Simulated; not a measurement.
# CH4AlClSi: rigid scan of one bond length in Python

How does the energy of CH4AlClSi change as one bond is stretched? Wanted for CH4AlClSi: a rigid scan of one bond length.

Computed with the Python package of the program. Level of theory: PBE0/cc-pVDZ.

**1. The system**

Bond lengths: Cl1–Si2 2.037 Å, Si2–C3 1.834 Å, Si2–Al4 2.398 Å, C3–Al4 1.923 Å, Si2–H5 1.485 Å, C3–H6 1.117 Å, C3–H7 1.162 Å, Al4–H8 1.604 Å. Angles (14 of 15 angles, heavy atoms first): Cl1–Si2–C3 109.6°, Cl1–Si2–Al4 115.6°, C3–Si2–Al4 52.0°, Si2–C3–Al4 79.3°, Si2–Al4–C3 48.7°, Cl1–Si2–H5 121.1°, C3–Si2–H5 113.4°, Al4–Si2–H5 122.4°, Si2–C3–H6 115.7°, Si2–C3–H7 114.6°, Al4–C3–H6 117.7°, Al4–C3–H7 112.4°, Si2–Al4–H8 141.7°, C3–Al4–H8 149.8°.

No structure file is read: the coordinates are typed or built in the script.

**2. Script**

scan_ch4alclsi.py reads:

```python
"""Stretching a bond of CH4AlClSi, the rest held rigid."""

import dft as az
import matplotlib.pyplot as plt
import numpy as np

GEOMETRY = """
Cl   -2.16700    1.42470   -0.10290
Si   -0.47710    0.56680   -0.85040
C     0.70470    0.24550    0.51540
Al    0.12630   -1.54410    0.11500
H     0.17060    1.09300   -2.07910
H     0.42410    0.67190    1.50920
H     1.82010    0.42150    0.24190
H    -0.50950   -2.93630    0.59530
"""


def main() -> None:
    system = az.Crystal.molecule()
    for line in GEOMETRY.strip().splitlines():
        symbol, *xyz = line.split()
        system = system.atom(symbol, [float(v) for v in xyz])

    symbols = [site.symbol for site in system.cartesian_sites]
    start = np.array([site.position_ang for site in system.cartesian_sites])
    axis = (start[4] - start[1]) / np.linalg.norm(start[4] - start[1])
    moving = [4]
    lengths, energies = [1.26, 1.37, 1.49, 1.63, 1.86, 2.23, 2.67, 3.27], []
    for length in lengths:
        xyz = start.copy()
        xyz[moving] += (length - np.linalg.norm(start[4] - start[1])) * axis
        point = az.Crystal.molecule()
        for symbol, place in zip(symbols, xyz):
            point = point.atom(symbol, place.tolist())
        model = (
            point.calculation()
            .basis(gaussian="cc-pVDZ")
            .functional("pbe0")
            .spin("collinear")
        )
        data = model.run(threads=1).report
        energies.append(data["free_energy_ev"])
        print(f"r = {length:6.3f} A  E = {energies[-1]:.5f} eV  <S^2> = {abs(data['mean_field']['state']['spin_squared']):.3f}")

    print("energy above the lowest point (eV):", [round(e - min(energies), 3) for e in energies])
    plt.figure(figsize=(4.5, 3))
    plt.plot(lengths, np.array(energies) - min(energies), "o-")
    plt.xlabel("bond length (A)")
    plt.ylabel("E - E(min) (eV)")
    plt.tight_layout()
    plt.savefig("scan.png", dpi=100)


if __name__ == "__main__":
    main()
```

**3. What the engine is handed**

The package turns the script's settings into the engine's input (first run):

```yaml
crystal:
  periodic: [false, false, false]
  atoms:
    - { symbol: Cl, position_ang: [-2.167, 1.4247, -0.1029] }
    - { symbol: Si, position_ang: [-0.4771, 0.5668, -0.8504] }
    - { symbol: C, position_ang: [0.7047, 0.2455, 0.5154] }
    - { symbol: Al, position_ang: [0.1263, -1.5441, 0.115] }
    - { symbol: H, position_ang: [0.07235396456468682, 1.0131836284606117, -1.8927252837125685] }
    - { symbol: H, position_ang: [0.4241, 0.6719, 1.5092] }
    - { symbol: H, position_ang: [1.8201, 0.4215, 0.2419] }
    - { symbol: H, position_ang: [-0.5095, -2.9363, 0.5953] }
basis:
  gaussian:
    orbitals: cc-pVDZ
hamiltonian:
  xc: pbe0
magnetization:
  spin_polarized: true
```

**4. Running it**

The run is started by

```console
$ python scan_ch4alclsi.py
```

What it wrote:

```text
r =  1.260 A  E = -28086.02108 eV  <S^2> = 0.000
r =  1.370 A  E = -28086.55059 eV  <S^2> = 0.000
r =  1.490 A  E = -28086.72279 eV  <S^2> = 0.000
r =  1.630 A  E = -28086.60321 eV  <S^2> = 0.000
r =  1.860 A  E = -28086.05068 eV  <S^2> = 0.000
r =  2.230 A  E = -28084.96143 eV  <S^2> = 0.000
r =  2.670 A  E = -28084.00317 eV  <S^2> = 0.533
r =  3.270 A  E = -28083.61997 eV  <S^2> = 0.928
energy above the lowest point (eV): [0.702, 0.172, 0.0, 0.12, 0.672, 1.761, 2.72, 3.103]
```

Run time: 74 s. Hardware: 1 thread of Arm Neoverse V2, shared host; peak memory 0.38 GiB.

**5. Inputs of later runs**

The engine's inputs for some of the other runs:

Run 5, against run 1:

```diff
@@ -8 +8 @@
-    - { symbol: H, position_ang: [0.07235396456468682, 1.0131836284606117, -1.8927252837125685] }
+    - { symbol: H, position_ang: [0.33399870959549016, 1.225747261060903, -2.3890706569090296] }
```

Run 6, against run 1:

```diff
@@ -8 +8 @@
-    - { symbol: H, position_ang: [0.07235396456468682, 1.0131836284606117, -1.8927252837125685] }
+    - { symbol: H, position_ang: [0.4953463023644854, 1.3568281678310825, -2.6951503037135143] }
```

Run 8, against run 1:

```diff
@@ -8 +8 @@
-    - { symbol: H, position_ang: [0.07235396456468682, 1.0131836284606117, -1.8927252837125685] }
+    - { symbol: H, position_ang: [0.9488638604178777, 1.7252717976715877, -3.5554822839207136] }
```

**6. The runs side by side**

The 8 runs, in the order started:

| run | distance (Å) | energy from run 3 (eV) | <S²> | SCF cycles | CPU time (s) |
| --- | --- | --- | --- | --- | --- |
| 1 | 1.26 | 0.7017 | 0.00 | 25 | 6.4 |
| 2 | 1.37 | 0.1722 | 0.00 | 25 | 6.4 |
| 3 | 1.49 | 0.0000 | 0.00 | 25 | 6.7 |
| 4 | 1.63 | 0.1196 | 0.00 | 25 | 6.4 |
| 5 | 1.86 | 0.6721 | 0.00 | 24 | 6 |
| 6 | 2.23 | 1.7614 | 0.00 | 30 | 7.9 |
| 7 | 2.67 | 2.7196 | 0.53 | 78 | 16 |
| 8 | 3.27 | 3.1028 | 0.93 | 72 | 16 |

**7. Summary of results**

```
                  quantity     value
             runs compared         8
           range of energy  3.103 eV
lowest point, distance (Å)      1.49
```

**Reading.** The lowest point, at 1.49, lies inside the range. The ends stand 0.702 and 3.1 eV above it. What to keep in mind:
- The rest of the molecule is held rigid at a force-field or estimated start geometry, and the basis set is modest; single-reference methods fail as a bond breaks.
